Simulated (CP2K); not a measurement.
# CH2BNO (SMILES OC1=NB1): IPEA1-xTB, part 2 of 2

CP2K 2026.2.

## 3. The distorted shape

molecule.xyz

```xyz
6

O      0.719820     0.553290    -1.294340
C      0.144530     0.133830    -0.205110
N     -0.595802    -0.803592     0.197030
B     -0.317100    -0.004730     1.172530
H      0.523980    -0.033390    -2.046260
H     -0.444460     0.243330     2.284520
```

qs.inp

```
&GLOBAL
    PROJECT_NAME qs
    RUN_TYPE ENERGY_FORCE
    PRINT_LEVEL MEDIUM
&END GLOBAL

&FORCE_EVAL
    METHOD Quickstep
    &DFT
        &QS
            METHOD XTB
            EPS_DEFAULT 1.0E-10
            &XTB
                GFN_TYPE TBLITE
                &TBLITE
                    METHOD IPEA1
                &END TBLITE
                CHECK_ATOMIC_CHARGES F
            &END XTB
        &END QS
        &POISSON
            PERIODIC NONE
            POISSON_SOLVER ANALYTIC
        &END POISSON
        &SCF
            SCF_GUESS ATOMIC
            EPS_SCF 1.0E-07
            MAX_SCF 150
            ADDED_MOS 4
            &DIAGONALIZATION
                ALGORITHM STANDARD
            &END DIAGONALIZATION
            &MIXING
                METHOD DIRECT_P_MIXING
                ALPHA 0.4
            &END MIXING
            &SMEAR ON
                METHOD FERMI_DIRAC
                ELECTRONIC_TEMPERATURE [K] 300
            &END SMEAR
        &END SCF
        &PRINT
            &MOMENTS
                PERIODIC F
                REFERENCE COM
                MAX_MOMENT 1
            &END MOMENTS
            &MO ON
                ENERGIES T
                OCCUPATION_NUMBERS T
                NDIGITS 6
                &EACH
                    QS_SCF 0
                &END EACH
                ADD_LAST NUMERIC
            &END MO
            &HIRSHFELD OFF
            &END HIRSHFELD
        &END PRINT
    &END DFT
    &SUBSYS
        &CELL
            ABC 9.3 9.4 12.3
            PERIODIC NONE
        &END CELL
        &TOPOLOGY
            COORD_FILE_NAME molecule.xyz
            COORD_FILE_FORMAT XYZ
            &CENTER_COORDINATES
            &END CENTER_COORDINATES
        &END TOPOLOGY
    &END SUBSYS
    &PRINT
        &FORCES ON
        &END FORCES
    &END PRINT
&END FORCE_EVAL
```

On the command line:

```console
OMP_NUM_THREADS=1 cp2k.psmp -i qs.inp > qs.out 2>&1
```

Output:

```text
CP2K| version string:                                       CP2K version 2026.2
 CP2K| Input file name                                                    qs.inp

 GLOBAL| Basis set file name                                           BASIS_SET
 GLOBAL| Potential file name                                           POTENTIAL
 GLOBAL| Coordinate file name                                       molecule.xyz
 GLOBAL| Method name                                                        CP2K
 GLOBAL| Project name                                                         qs
 GLOBAL| Run type                                                   ENERGY_FORCE
 GLOBAL| FFT library                                                       FFTW3
 GLOBAL| Diagonalization library                                       ScaLAPACK
 GLOBAL| Global print level                                               MEDIUM
 GLOBAL| Total number of message passing processes                             1
 GLOBAL| Number of threads for this process                                    1
 GLOBAL| CPU model name                                                  UNKNOWN

 CELL| Volume [angstrom^3]:                                          1075.266000
 CELL| Vector a [angstrom]:       9.300     0.000     0.000   |a| =     9.300000
 CELL| Vector b [angstrom]:       0.000     9.400     0.000   |b| =     9.400000
 CELL| Vector c [angstrom]:       0.000     0.000    12.300   |c| =    12.300000
 CELL| Angle (b,c), alpha [degree]:                                    90.000000
 CELL| Angle (a,c), beta  [degree]:                                    90.000000
 CELL| Angle (a,b), gamma [degree]:                                    90.000000
 CELL| Numerically orthorhombic:                                             YES
 CELL| Periodicity                                                          NONE

 GENERATE|  Preliminary Number of Bonds generated:                             0
 GENERATE|  Achieved consistency in connectivity generation.

                  #####   #####        #     #   #     #       #
                 #     # #     #      #    ##### #     #   # #####  ####
                 #     # #           #       #   ###   #       #   #    #
                 #     #  #####     #        #   #  #  #   #   #   ######
                 #   # #       #   #         #   #   # #   #   #   #
                 #    #  #     #  #          #   #  #  # # #   #    #   #
                  #### #  #####  #           #   ###   ##  #   #     ###

                                   IPEA1-xTB
                                 Version 0.0

 xTB| Parameter file                                             xTB1_parameters
 xTB| Basis expansion STO-NG                                                   6
 xTB| Basis expansion STO-NG for Hydrogen                                      4
 xTB| Repulsive pair potential accuracy                               0.1000E-09
 xTB| Repulsive enhancement factor                                      0.000000
 xTB| Halogen interaction potential                                            T
 xTB| Halogen interaction potential cutoff radius                         20.000
 xTB| Nonbonded interactions                                                   F
 xTB| vdW potential type:                                              DFTD3(BJ)
 xTB| D3 Dispersion: Parameter                                         dftd3.dat
 xTB| Huckel constants ks kp kd                        1.850     2.250     2.000
 xTB| Huckel constants ksp k2sh                                  2.080     2.850
 xTB| Mataga-Nishimoto exponent                                            2.000
 xTB| Repulsion potential exponent                                         1.500
 xTB| Coordination number scaling kcn(s) kcn(p) kc     0.006    -0.003    -0.005
 xTB| Electronegativity scaling                                           -0.007
 xTB| Halogen potential scaling kxr kx2                          1.300     0.440
 xTB| SCC mixer:                                                       AUTO
 xTB| tblite accuracy:                                                 1.000E+00
 xTB| tblite SCC mixer damping:                                            0.400
 xTB| tblite SCC mixer iterations:                                           250
 xTB| tblite SCC mixer memory:                                               250
 xTB| tblite SCC mixer solver:                                         GVD
 xTB| tblite SCC mixer omega0:                                         1.000E-02
 xTB| tblite SCC mixer min weight:                                     1.000E+00
 xTB| tblite SCC mixer max weight:                                     1.000E+05
 xTB| tblite SCC mixer weight factor:                                  1.000E-02

 ATOMIC KIND INFORMATION

  1. Atomic kind: O                                     Number of atoms:       1

     Orbital Basis Set                                                 O _STO-9G

       Number of orbital shell sets:                                           3
       Number of orbital shells:                                               3
       Number of primitive Cartesian functions:                               21
       Number of Cartesian basis functions:                                    5
       Number of spherical basis functions:                                    5
       Norm type:                                                              3

     AE Potential information for                                         Oxygen
       Gaussian exponent of the core charge distribution:               3.753049
       Electronic configuration (s p d ...):                       2   4   0   0

[... 127 lines left out ...]
 Number of orbital functions:                                                 24
 Number of independent orbital functions:                                     24

 SCF WAVEFUNCTION OPTIMIZATION

  Step     Update method      Time    Convergence         Total energy    Change
  ------------------------------------------------------------------------------
     1 TBLite/Diag 0.40E+00    0.0     2.40615203       -11.3864763646 -1.14E+01
     2 TBLite/Diag 0.40E+00    0.0     2.10202331        -5.1996347662  6.19E+00
     3 TBLite/Diag 0.40E+00    0.0     0.92990613       -12.7618971700 -7.56E+00
     4 TBLite/Diag 0.40E+00    0.0     0.18632326       -13.3251062663 -5.63E-01
     5 TBLite/Diag 0.40E+00    0.0     0.08337500       -13.4799677264 -1.55E-01
     6 TBLite/Diag 0.40E+00    0.0     0.01688637       -13.4562041944  2.38E-02
     7 TBLite/Diag 0.40E+00    0.0     0.19736792       -13.5686865677 -1.12E-01
     8 TBLite/Diag 0.40E+00    0.0     0.04201975       -13.5738160538 -5.13E-03
     9 TBLite/Diag 0.40E+00    0.0     0.01048645       -13.5739158320 -9.98E-05
    10 TBLite/Diag 0.40E+00    0.0     0.00138524       -13.5739432378 -2.74E-05
    11 TBLite/Diag 0.40E+00    0.0     0.00301229       -13.5739791507 -3.59E-05
    12 TBLite/Diag 0.40E+00    0.0     0.00041581       -13.5739785950  5.56E-07
    13 TBLite/Diag 0.40E+00    0.0     0.00029627       -13.5739792897 -6.95E-07
    14 TBLite/Diag 0.40E+00    0.0     0.00003841       -13.5739792996 -9.91E-09
    15 TBLite/Diag 0.40E+00    0.0     0.00000088       -13.5739792996  8.63E-13
    16 TBLite/Diag 0.40E+00    0.0     0.00000012       -13.5739792996 -3.89E-13
    17 TBLite/Diag 0.40E+00    0.0     0.00000061       -13.5739792996 -1.18E-12
    18 TBLite/Diag 0.40E+00    0.0     0.00000001       -13.5739792996 -1.24E-14

  *** SCF run converged in    18 steps ***

  Core Hamiltonian energy:                                    -13.86380806942773
  Repulsive potential energy:                                   0.25489505844116
  Electrostatic energy:                                         0.03615888292589
  Self-consistent dispersion energy:                            0.00000000000000
  Non-self consistent dispersion energy:                       -0.00122517155867
  Correction for halogen bonding:                               0.00000000000000
  Electronic entropic energy:                                  -0.00000000000000
  Fermi energy:                                                -0.29386108142890

  Total energy:                                               -13.57397929961935
  Total energy (extrapolated to T->0):                        -13.57397929961935

 MULLIKEN POPULATION ANALYSIS

  # Atom   Element   Kind        Atomic population                    Net charge
       1     O          1                 6.238184                     -0.238184
       2     C          2                 3.817566                      0.182434
       3     N          3                 5.212482                     -0.212482
       4     B          4                 3.015369                     -0.015369
       5     H          5                 0.747831                      0.252169
       6     H          5                 0.968568                      0.031432
 # Total charge                          20.000000                     -0.000000

 TB_DIPOLE| Dipole type                                             non-periodic
 TB_DIPOLE| Ref. Point [Bohr]       8.72377665       9.09631674      11.13840384
 TB_DIPOLE| Moment [a.u.]           0.19757099       0.11844881      -0.44070653
 TB_DIPOLE| Moment [Debye]          0.50217533       0.30106681      -1.12016415
 TB_DIPOLE| Derivative [a.u.]       0.00000000       0.00000000       0.00000000

 MO| EIGENVALUES AND OCCUPATION NUMBERS
 MO|
 MO|  Index      Eigenvalue [a.u.]        Eigenvalue [eV]             Occupation
 MO|      1              -1.068801             -29.083555               2.000000
 MO|      2              -1.003575             -27.308651               2.000000
 MO|      3              -0.771444             -20.992046               2.000000
[... 20 lines of this table left out ...]
 MO|     24              11.272689             306.745457               0.000000
 MO| Sum:                                                              20.000000
 MO| E(Fermi):           -0.293861 a.u.         -7.996367 eV
 MO| Band gap:            0.173643 a.u.          4.725068 eV

 ENERGY| Total FORCE_EVAL ( QS ) energy [hartree]            -13.573979299619348

 FORCES| Atomic forces [hartree/bohr]
 FORCES|   Atom     x               y               z               |f|
 FORCES|      1 -3.63292010E-02 -3.55443369E-02  4.56378521E-02   6.83083031E-02
 FORCES|      2  1.21162497E-01  1.42665765E-01 -9.25470491E-02   2.08803322E-01
 FORCES|      3 -1.07329773E-01 -1.98111231E-01 -9.91031021E-02   2.46148664E-01
 FORCES|      4  2.26928763E-02  8.94031600E-02  1.41366395E-01   1.68796769E-01
 FORCES|      5  7.26097259E-04 -2.07157576E-03 -7.83785386E-03   8.13944694E-03
 FORCES|      6 -9.22496266E-04  3.65821926E-03  1.24837578E-02   1.30413871E-02
 FORCES| Sum    -9.10729825E-17 -1.56125113E-16 -3.48679419E-16
 FORCES| Total atomic force                                       3.92742506E-16

 MEMORY| Estimated peak process memory [MiB]                                 143

 -------------------------------------------------------------------------------
 ----                             MULTIGRID INFO                            ----
 -------------------------------------------------------------------------------
 total grid count     :          9120              cutoff [a.u.]            1.00

 -------------------------------------------------------------------------------
 -                                                                             -
 -                                T I M I N G                                  -
 -                                                                             -
 -------------------------------------------------------------------------------
 SUBROUTINE                       CALLS  ASD         SELF TIME        TOTAL TIME
                                MAXIMUM       AVERAGE  MAXIMUM  AVERAGE  MAXIMUM
 CP2K                                 1  1.0    0.004    0.004    0.057    0.057
 qs_forces                            1  2.0    0.000    0.000    0.039    0.039
 qs_energies                          1  3.0    0.000    0.000    0.035    0.035
 scf_env_do_scf                       1  4.0    0.000    0.000    0.030    0.030
 scf_env_do_scf_inner_loop           18  5.0    0.002    0.002    0.030    0.030
 qs_scf_new_mos                      18  6.0    0.000    0.000    0.025    0.025
 cp_dbcsr_plus_fm_fm_t               20  7.9    0.000    0.000    0.015    0.015
 calculate_dm_sparse                 19  7.0    0.000    0.000    0.015    0.015
 qs_init_subsys                       1  2.0    0.002    0.002    0.012    0.012
 dbcsr_multiply_generic              20  8.9    0.001    0.001    0.011    0.011
 qs_env_setup                         1  3.0    0.000    0.000    0.006    0.006
 qs_env_rebuild_pw_env                3  3.7    0.000    0.000    0.006    0.006
 pw_env_rebuild                       1  5.0    0.000    0.000    0.006    0.006
 make_m2s                            40  9.9    0.000    0.000    0.006    0.006
 compute_max_radius                   1  6.0    0.006    0.006    0.006    0.006
 -------------------------------------------------------------------------------

 -------------------------------------------------------------------------------
```

Wall time 0.44 s (1 thread of Arm Neoverse N1, shared host); peak memory 0.14 GiB.

## 4. Summary of results

What follows sums up all 2 parts.

Level: IPEA1-xTB.

```
                                                  quantity         value
                                 first shape: total energy  -13.59836 Eh
    first shape: dipole moment (from atomic charges alone)        1.21 D
                                  first shape: HOMO energy     -12.42 eV
                                  first shape: LUMO energy      -7.13 eV
                                first shape: HOMO–LUMO gap       5.29 eV
                     first shape: largest force on an atom    5.456 eV/Å
                             distorted shape: total energy  -13.57398 Eh
distorted shape: dipole moment (from atomic charges alone)        1.26 D
                              distorted shape: HOMO energy     -11.83 eV
                              distorted shape: LUMO energy      -7.10 eV
                            distorted shape: HOMO–LUMO gap       4.73 eV
                 distorted shape: largest force on an atom   12.657 eV/Å
                    energy change with the atoms displaced      0.664 eV
```

What this shows: With the atoms displaced the energy rises by 0.66 eV (15.3 kcal/mol). The first shape isn't relaxed at this level, so the change isn't measured from a minimum. The largest force (first shape) is 5.46 eV/Å: the shape isn't a stationary point for this species at this level. The dipole (first shape) comes from point charges on the atoms alone, without atomic dipoles, so it is partial. The dipole (distorted shape) comes from point charges on the atoms alone, without atomic dipoles, so it is partial.
